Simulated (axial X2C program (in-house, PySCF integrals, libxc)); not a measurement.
# RaBe: bond curves with and without spin–orbit coupling

Aim: find the lowest determinant of RaBe, scan the bond at several levels and fit the constants, once spin-free and once with spin–orbit coupling.

Program: an in-house X2C program for linear molecules on PySCF integrals. Level of theory: all-electron X2C, Ra dyall-cv3z, Be dyall-cv3z. These are calculated values, not measurements.

### 1 Input

File task.json:

```json
{"zs": [88, 4], "q": 0, "bas": ["dyall-cv3z", "dyall-cv3z"], "levels": ["PBE0", "HF", "LDA"], "cc": true, "r0": 3.03, "thr": -2.0, "nmax": 90, "npts": 10, "nst": 2, "ntry": 6}
```

Keys: zs atomic numbers; q charge; bas basis sets; levels methods (HF also brings MP2); cc coupled cluster on or off; r0 starting distance in Å; thr threshold in hartree for freezing inner shells (an s shell follows its p shell); nmax most natural virtual spinors; npts points asked for on the curve; nst determinants followed; ntry starts of the search.

Run with:

```bash
> python so2c.py task.json out
```

Spin-free means the one-electron spin-free X2C Hamiltonian; two-component (2c) means X2C with spin–orbit coupling and atomic mean-field two-electron Coulomb and Gaunt terms. Basis: Ra dyall-cv3z contracted to [15s17p11d7f1g], Be dyall-cv3z contracted to [8s8p3d1f]; Gaussian nuclei, density fitting. Masses: Ra 226.025 u, Be 9.012 u.

Notation: σ, π±, δ± give the projection m of an orbital's angular momentum (0, ±1, ±2), α and β its spin, Λ and M_S the sums; ω is the projection of a spinor's total angular momentum and Ω the sum. Logs are in hartree.

The results follow Hamiltonian by Hamiltonian and level by level.

### 2 Which state to follow

PBE0 moves the distance from 3.030 Å to 3.846 Å and compares determinants there.

Spin-free determinants:

```tsv
ΔE (eV)	state	open shells
0.00	M_S = 0, Λ = 0	closed shell
0.85	M_S = 1, Λ = 0	beyond closed shells: 2 × σα
1.00	M_S = 1, Λ = 1	beyond closed shells: σα, π+α
1.12	M_S = 0, Λ = 1	beyond closed shells: σα, π+β
1.64	M_S = 1, Λ = 2	beyond closed shells: σα, δ+α
1.89	M_S = 0, Λ = 2	beyond closed shells: σα, δ+β
2.52	M_S = 1, Λ = 0	beyond closed shells: π+α, π-α
```

Two-component determinants:

```csv
ΔE (eV),state,open shells
0.00,Ω = 0,closed shell
0.84,Ω = 1,excess of +ω over −ω: 2 × ω = 1/2
1.02,Ω = 2,"excess of +ω over −ω: ω = 1/2, ω = 3/2"
1.14,Ω = 1,"excess of +ω over −ω: ω = -1/2, ω = 3/2"
1.72,Ω = 3,"excess of +ω over −ω: ω = 1/2, ω = 5/2"
1.97,Ω = 2,"excess of +ω over −ω: ω = -1/2, ω = 5/2"
6.50,Ω = 4,"excess of +ω over −ω: ω = 1/2, ω = 7/2"
```

### 3 PBE0, spin-free

State followed: M_S = 0, Λ = 0 (closed shell). The scan is laid around 3.846 Å, a first estimate of the minimum, and this SCF restarts from the orbitals of the search.

The SCF at the reference distance of 3.846 Å:

```text
spin-free X2C-1e  PBE0
basis functions 233  fitting functions 1187  grid points 5089
iter        total energy     max residual
   1     -24996.213634359     5.61e-06
   2     -24996.213634360     6.76e-06
converged
one-electron -34107.13723864  Coulomb 9512.79050016  exact exchange -110.88888437  xc functional -339.41024715  nuclear repulsion 48.43223563
```

Along the bond, energies from the lowest point:

| R (Å) | E (eV) | μ (D) | HOMO (eV) | LUMO (eV) | iterations |
| --- | --- | --- | --- | --- | --- |
| 3.500 | 0.0407 | -1.10 | -3.61 | -1.63 | 10 |
| 3.615 | 0.0151 | -1.16 | -3.64 | -1.57 | 9 |
| 3.731 | 0.0028 | -1.21 | -3.67 | -1.54 | 9 |
| 3.846 | 0.0000 | -1.23 | -3.69 | -1.53 | 2 |
| 3.981 | 0.0049 | -1.25 | -3.71 | -1.52 | 9 |
| 4.115 | 0.0155 | -1.24 | -3.73 | -1.51 | 9 |
| 4.288 | 0.0336 | -1.21 | -3.75 | -1.50 | 9 |

Dipoles are positive if Be is the positive end.

Outer orbitals at the reference distance:

```csv
symmetry,occupied,ε (eV),atomic character
π+α,yes,-18.32,100% Ra p
π-α,yes,-18.32,100% Ra p
σα,yes,-18.28,99% Ra p
σα,yes,-6.53,"79% Be s, 8% Ra s, 7% Ra p"
σα,yes,-3.69,"70% Ra s, 20% Be p, 5% Be s"
σα,no,-1.53,"56% Be p, 22% Ra d, 12% Ra s"
π+α,no,-1.47,"69% Be p, 18% Ra d, 12% Ra p"
π-α,no,-1.47,"69% Be p, 18% Ra d, 12% Ra p"
π-α,no,-0.69,"73% Ra p, 26% Ra d"
```

PBE0 fields in the half plane through the axis: z from -2.4 to 6.0 Å across, distance from the axis 0.15 to 2.25 Å upwards; Ra lies at z = 0 and Be at z = 3.846 Å; the ELF is damped to zero where the density is low.

log10 density (e/bohr³). Ten even steps from ' ' (-3.96 ) to '@' (2.04 ):
```
........::::::::::::::::..........................        
......::::::::::::::::::::::............::::::........    
....::::::::----------::::::::::::::::::::::::::::......  
..::::::------======------::::::::::::--------::::::......
..::::::--======++======----::::::----------------::::....
::::::----==++++++++++==----------------------------::::..
::::::--==++++**##**++++==------------========------::::..
::::----==++**%%@@%%**++==------------==**##++==----::::..
```

ELF. Ten even steps from '0' (0.01 ) to '9' (1.00 ):
```
46766433333343100001234431000
67653211111222210124678876310
76531112221111222357899999741
75311234543211224689999999984
64212466666421136899999999996
53124664346631147999437999998
52126635653652148992000699999
42136543534562148990993199999
```

Re = 3.831 Å, ωe = 127.4 cm⁻¹, ωexe = 2.24 cm⁻¹, Be = 0.1326 cm⁻¹, De = 0.193 eV, μ = -1.23 D.

### 4 HF, spin-free

Output at 3.846 Å:

```text
spin-free X2C-1e  HF
basis functions 233  fitting functions 1187  grid points 5089
iter        total energy     max residual
   1     -24989.470040313     6.35e-01
   2     -24989.500243449     6.53e-03
   3     -24989.500967323     1.79e-03
   4     -24989.501103518     6.08e-04
   5     -24989.501155102     4.28e-04
   6     -24989.501179907     2.28e-04
   7     -24989.501188951     8.69e-05
   8     -24989.501190288     2.74e-05
   9     -24989.501190439     1.01e-05
  10     -24989.501190460     2.53e-06
  11     -24989.501190461     5.41e-07
converged
one-electron -34105.27666670  Coulomb 9510.97821081  exact exchange -443.63497020  xc functional 0.00000000  nuclear repulsion 48.43223563
```

No constants are quoted: the lowest point is the long end of the scan.

### 5 LDA, spin-free

The SCF at the reference distance of 3.846 Å:

```text
spin-free X2C-1e  LDA
basis functions 233  fitting functions 1187  grid points 5089
iter        total energy     max residual
   1     -24981.898342966     2.36e+00
   2     -24981.916136901     2.65e-02
   3     -24981.916181703     6.17e-03
   4     -24981.916319149     1.17e-03
   5     -24981.916325187     7.93e-04
   6     -24981.916359568     4.53e-04
   7     -24981.916377902     8.70e-05
   8     -24981.916378486     7.04e-06
   9     -24981.916378486     5.10e-07
converged
one-electron -34106.20345972  Coulomb 9511.69337176  exact exchange 0.00000000  xc functional -435.83852616  nuclear repulsion 48.43223563
```

Re = 3.646 Å, ωe = 160.9 cm⁻¹, ωexe = 1.96 cm⁻¹, Be = 0.1463 cm⁻¹, De = 0.358 eV, μ = -1.57 D.

### 6 MP2 and beyond, spin-free

Correlated methods: 12 electrons correlated (frozen shells, counted by type: Ra 5 s, 4 p, 3 d, 1 f; Be 1 s), 280 virtual spinors in MP2, 88 natural virtuals in coupled cluster.

Output of the correlated part at 3.846 Å:

```text
correlated 12  virtual 280  natural virtual 88  E(MP2) -0.223664190  MP2 remainder -0.016463175
iter   CCSD correlation   residual
   1     -0.223845086   1.69e-01
   2     -0.234654243   7.83e-02
   3     -0.235830659   2.65e-02
   4     -0.235876905   9.55e-03
   5     -0.235945966   2.86e-03
   6     -0.235947589   1.30e-03
   7     -0.235944333   6.50e-04
   8     -0.235948822   3.22e-04
   9     -0.235946154   1.25e-04
  10     -0.235945867   4.47e-05
  11     -0.235945404   1.58e-05
  12     -0.235945321   7.09e-06
  13     -0.235945336   3.39e-06
(T) -0.008655437  T1 0.0258  D1 0.0606  max T2 0.113
```

T1 in the output is the amplitude norm over the root of the electron number; divide by √2 for the Lee–Taylor value.

MP2: No constants are quoted: the lowest point is the long end of the scan.

CCSD: No constants are quoted: the lowest point is the long end of the scan.

CCSD(T): No constants are quoted: the lowest point is the long end of the scan.

### 7 A higher determinant, spin-free

State: M_S = 1, Λ = 0 (beyond closed shells: 2 × σα).

Output at the reference distance:

```text
spin-free X2C-1e  PBE0
basis functions 233  fitting functions 1187  grid points 5089
iter        total energy     max residual
   1     -24996.182358062     8.48e-06
   2     -24996.182358071     9.86e-06
   3     -24996.182358076     3.40e-06
   4     -24996.182358078     2.27e-06
   5     -24996.182358081     1.05e-06
   6     -24996.182358082     5.05e-07
converged
one-electron -34107.09289890  Coulomb 9512.83033948  exact exchange -110.90414908  xc functional -339.44788521  nuclear repulsion 48.43223563
```

| R (Å) | E above the lowest PBE0 point (eV) |
| --- | --- |
| 3.500 | 0.695 |
| 3.615 | 0.738 |
| 3.731 | 0.791 |
| 3.846 | 0.851 |
| 3.981 | 0.924 |
| 4.115 | 0.997 |
| 4.288 | 1.088 |

No constants are quoted: the lowest point is the short end of the scan.

### 8 The spin-free curves together

Energy (eV) of the followed determinant, spin-free, from each level's lowest point:

| R (Å) | PBE0 | HF | MP2 | CCSD | CCSD(T) | LDA |
| --- | --- | --- | --- | --- | --- | --- |
| 3.500 | 0.041 | 0.243 | 0.098 | 0.121 | 0.086 | 0.010 |
| 3.615 | 0.015 | 0.175 | 0.059 | 0.079 | 0.051 | 0.000 |
| 3.731 | 0.003 | 0.124 | 0.034 | 0.050 | 0.028 | 0.002 |
| 3.846 | 0.000 | 0.085 | 0.017 | 0.031 | 0.014 | 0.013 |
| 3.981 | 0.005 | 0.050 | 0.006 | 0.016 | 0.005 | 0.033 |
| 4.115 | 0.015 | 0.024 | 0.001 | 0.006 | 0.001 | 0.057 |
| 4.288 | 0.034 | 0.000 | 0.000 | 0.000 | 0.000 | 0.090 |

### 9 PBE0, 2c

State followed: Ω = 0 (closed shell). The scan is laid around 3.846 Å, a first estimate of the minimum, and this SCF restarts from the orbitals of the search.

Output at 3.846 Å:

```text
two-component X2C + atomic mean field  PBE0
basis functions 233  fitting functions 1187  grid points 5089
iter        total energy     max residual
   1     -25013.981177158     6.44e-06
   2     -25013.981177157     7.78e-06
converged
one-electron -34097.72756695  Coulomb 9511.92255946  exact exchange -110.92523924  xc functional -339.66186113  nuclear repulsion 48.43223563  atomic mean-field constant -26.02130493
```

Along the bond, energies from the lowest point:

| R (Å) | E (eV) | μ (D) | HOMO (eV) | LUMO (eV) | iterations |
| --- | --- | --- | --- | --- | --- |
| 3.500 | 0.0378 | -1.08 | -3.63 | -1.70 | 10 |
| 3.615 | 0.0134 | -1.14 | -3.65 | -1.65 | 9 |
| 3.731 | 0.0021 | -1.19 | -3.68 | -1.61 | 9 |
| 3.846 | 0.0000 | -1.22 | -3.70 | -1.59 | 2 |
| 3.981 | 0.0056 | -1.23 | -3.73 | -1.57 | 9 |
| 4.115 | 0.0167 | -1.23 | -3.75 | -1.55 | 9 |
| 4.288 | 0.0353 | -1.19 | -3.77 | -1.53 | 9 |

Dipoles are positive if Be is the positive end.

Outer spinors at the reference distance:

| ω | occupied | ε (eV) | atomic character | λ mixture |
| --- | --- | --- | --- | --- |
| 1/2 | yes | -22.37 | 100% Ra p | 67% π, 33% σ |
| 3/2 | yes | -16.66 | 100% Ra p | 100% π |
| 1/2 | yes | -16.63 | 100% Ra p | 67% σ, 33% π |
| 1/2 | yes | -6.53 | 79% Be s, 8% Ra s, 7% Ra p | 100% σ |
| 1/2 | yes | -3.70 | 70% Ra s, 20% Be p, 5% Be s | 100% σ |
| 1/2 | no | -1.59 | 57% Be p, 19% Ra d, 15% Ra p | 65% σ, 35% π |
| 1/2 | no | -1.46 | 65% Be p, 20% Ra d, 9% Ra p | 66% π, 34% σ |
| 3/2 | no | -1.46 | 71% Be p, 19% Ra d, 9% Ra p | 100% π |
| 1/2 | no | -0.86 | 64% Ra p, 34% Ra d | 72% π, 28% σ |

PBE0 fields in the half plane through the axis: z from -2.4 to 6.0 Å across, distance from the axis 0.15 to 2.25 Å upwards; Ra lies at z = 0 and Be at z = 3.846 Å; the ELF is damped to zero where the density is low.

log10 density (e/bohr³). Ten even steps from ' ' (-3.96 ) to '@' (2.04 ):
```
........::::::::::::::::..........................        
......::::::::::::::::::::::............::::::........    
....::::::::----------::::::::::::::::::::::::::::......  
..::::::------======------::::::::::::--------::::::......
..::::----======++======----::::::----------------::::....
::::::----==++++++++++==----------------------------::::..
::::::--==++++**##**++++==------------========------::::..
::::----==++**%%@@%%**++==------------==**##++==----::::..
```

ELF. Ten even steps from '0' (0.01 ) to '9' (1.00 ):
```
46766433333343100001234431000
67653221111222210124678876310
66532112221112222357899999741
65311234543211224689999999983
64212466666421136899999999996
53124664346631147999437999998
52125635653652148992000699999
42136543534552148990993199999
```

Re = 3.819 Å, ωe = 128.2 cm⁻¹, ωexe = 2.25 cm⁻¹, Be = 0.1334 cm⁻¹, De = 0.194 eV, μ = -1.21 D.

### 10 HF, 2c

The SCF at the reference distance of 3.846 Å:

```text
two-component X2C + atomic mean field  HF
basis functions 233  fitting functions 1187  grid points 5089
iter        total energy     max residual
   1     -25007.095033754     1.06e+00
   2     -25007.125417829     7.37e-03
   3     -25007.126148859     1.76e-03
   4     -25007.126287611     6.02e-04
   5     -25007.126338605     4.25e-04
   6     -25007.126363451     2.27e-04
   7     -25007.126372421     8.74e-05
   8     -25007.126373793     2.71e-05
   9     -25007.126373948     9.86e-06
  10     -25007.126373970     2.55e-06
  11     -25007.126373973     1.06e-06
  12     -25007.126373973     6.43e-07
converged
one-electron -34095.90654846  Coulomb 9510.14787537  exact exchange -443.77863158  xc functional 0.00000000  nuclear repulsion 48.43223563  atomic mean-field constant -26.02130493
```

No constants are quoted: the lowest point is the long end of the scan.

### 11 LDA, 2c

Output at 3.846 Å:

```text
two-component X2C + atomic mean field  LDA
basis functions 233  fitting functions 1187  grid points 5089
iter        total energy     max residual
   1     -24999.727090533     2.34e+00
   2     -24999.744702902     2.63e-02
   3     -24999.744746057     6.23e-03
   4     -24999.744883705     1.15e-03
   5     -24999.744887094     8.07e-04
   6     -24999.744921587     4.67e-04
   7     -24999.744941281     8.77e-05
   8     -24999.744941880     6.91e-06
   9     -24999.744941881     5.36e-07
converged
one-electron -34096.75350709  Coulomb 9510.78542088  exact exchange 0.00000000  xc functional -436.18778637  nuclear repulsion 48.43223563  atomic mean-field constant -26.02130493
```

Re = 3.634 Å, ωe = 162.2 cm⁻¹, ωexe = 1.98 cm⁻¹, Be = 0.1473 cm⁻¹, De = 0.363 eV, μ = -1.54 D.

### 12 Correlated methods, 2c

Correlated methods: 12 electrons correlated (frozen shells, counted by type: Ra 5 s, 4 p, 3 d, 1 f; Be 1 s), 280 virtual spinors in MP2, 90 natural virtuals in coupled cluster.

Output of the correlated part at 3.846 Å:

```text
correlated 12  virtual 280  natural virtual 90  E(MP2) -0.220410993  MP2 remainder -0.015810753
iter   CCSD correlation   residual
   1     -0.221269475   1.69e-01
   2     -0.232011231   7.87e-02
   3     -0.233170595   2.64e-02
   4     -0.233216479   9.49e-03
   5     -0.233285611   2.89e-03
   6     -0.233286841   1.35e-03
   7     -0.233283192   6.76e-04
   8     -0.233287682   3.28e-04
   9     -0.233285088   1.30e-04
  10     -0.233284840   5.43e-05
  11     -0.233284309   2.39e-05
  12     -0.233284230   1.29e-05
  13     -0.233284286   7.06e-06
  14     -0.233284319   3.82e-06
  15     -0.233284353   2.09e-06
  16     -0.233284360   9.16e-07
(T) -0.008491946  T1 0.0253  D1 0.0595  max T2 0.102
```

MP2: No constants are quoted: the lowest point is the long end of the scan.

CCSD: No constants are quoted: the lowest point is the long end of the scan.

CCSD(T): No constants are quoted: the lowest point is the long end of the scan.

### 13 A higher determinant, 2c

State: Ω = 1 (excess of +ω over −ω: 2 × ω = 1/2).

Output at the reference distance:

```text
two-component X2C + atomic mean field  PBE0
basis functions 233  fitting functions 1187  grid points 5089
iter        total energy     max residual
   1     -25013.950325984     2.51e-06
   2     -25013.950325985     2.12e-06
converged
one-electron -34097.67668949  Coulomb 9511.95411551  exact exchange -110.94016026  xc functional -339.69852244  nuclear repulsion 48.43223563  atomic mean-field constant -26.02130493
```

| R (Å) | E above the lowest PBE0 point (eV) |
| --- | --- |
| 3.500 | 0.676 |
| 3.615 | 0.722 |
| 3.731 | 0.778 |
| 3.846 | 0.840 |
| 3.981 | 0.914 |
| 4.115 | 0.989 |
| 4.288 | 1.080 |

No constants are quoted: the lowest point is the short end of the scan.

### 14 The 2c curves together

Energy (eV) of the followed determinant, 2c, from each level's lowest point:

| R (Å) | PBE0 | HF | MP2 | CCSD | CCSD(T) | LDA |
| --- | --- | --- | --- | --- | --- | --- |
| 3.500 | 0.038 | 0.240 | 0.096 | 0.119 | 0.084 | 0.009 |
| 3.615 | 0.013 | 0.174 | 0.058 | 0.078 | 0.050 | 0.000 |
| 3.731 | 0.002 | 0.123 | 0.033 | 0.049 | 0.027 | 0.003 |
| 3.846 | 0.000 | 0.084 | 0.016 | 0.030 | 0.013 | 0.015 |
| 3.981 | 0.006 | 0.050 | 0.006 | 0.015 | 0.005 | 0.035 |
| 4.115 | 0.017 | 0.024 | 0.001 | 0.006 | 0.001 | 0.060 |
| 4.288 | 0.035 | 0.000 | 0.000 | 0.000 | 0.000 | 0.095 |

Time for the job: 3.4 min (1 thread of Intel Xeon Platinum 8488C (Sapphire Rapids), shared host).

### 15 Results

Lowest determinant that the search found at its distance, spin-free: M_S = 0, Λ = 0 (closed shell).

Lowest determinant that the search found at its distance, 2c: Ω = 0 (closed shell).

| Hamiltonian | level | Re (Å) | ωe (cm⁻¹) | De (eV) | μ (D) |
| --- | --- | --- | --- | --- | --- |
| spin-free | PBE0 | 3.831 | 127.4 | 0.193 | -1.23 |
| spin-free | LDA | 3.646 | 160.9 | 0.358 | -1.57 |
| 2c | PBE0 | 3.819 | 128.2 | 0.194 | -1.21 |
| 2c | LDA | 3.634 | 162.2 | 0.363 | -1.54 |

Dipoles are positive if Be is the positive end. No constants: spin-free HF (the lowest point is the long end of the scan); spin-free MP2 (the lowest point is the long end of the scan); spin-free CCSD (the lowest point is the long end of the scan); spin-free CCSD(T) (the lowest point is the long end of the scan); 2c HF (the lowest point is the long end of the scan); 2c MP2 (the lowest point is the long end of the scan); 2c CCSD (the lowest point is the long end of the scan); 2c CCSD(T) (the lowest point is the long end of the scan).

Time per point (s) on 1 thread of Intel Xeon Platinum 8488C (Sapphire Rapids), shared host (2c runs); the times are rough: PBE0 0.77, LDA 0.33.

At PBE0, going from spin-free to two-component changes Re by -12 mÅ, ωe by +0.7 %, which is small (part of it comes from the scalar share of the two-electron terms). De moves by 0.00 eV; both De rest on single-determinant atoms, which can miss part of an open shell's spin–orbit lowering.

De refers to Ra + Be, each in the lowest determinant found, which need not be this curve's own limit. Each curve is one determinant whose occupation by symmetry is held fixed; it was picked as the lowest of a PBE0 search that is not exhaustive. The closed shell is kept restricted; where the fragments are open shells, the energy then runs too high at long range. De is counted from the lowest determinant-based energies of the atoms at the same level, without counterpoise correction.
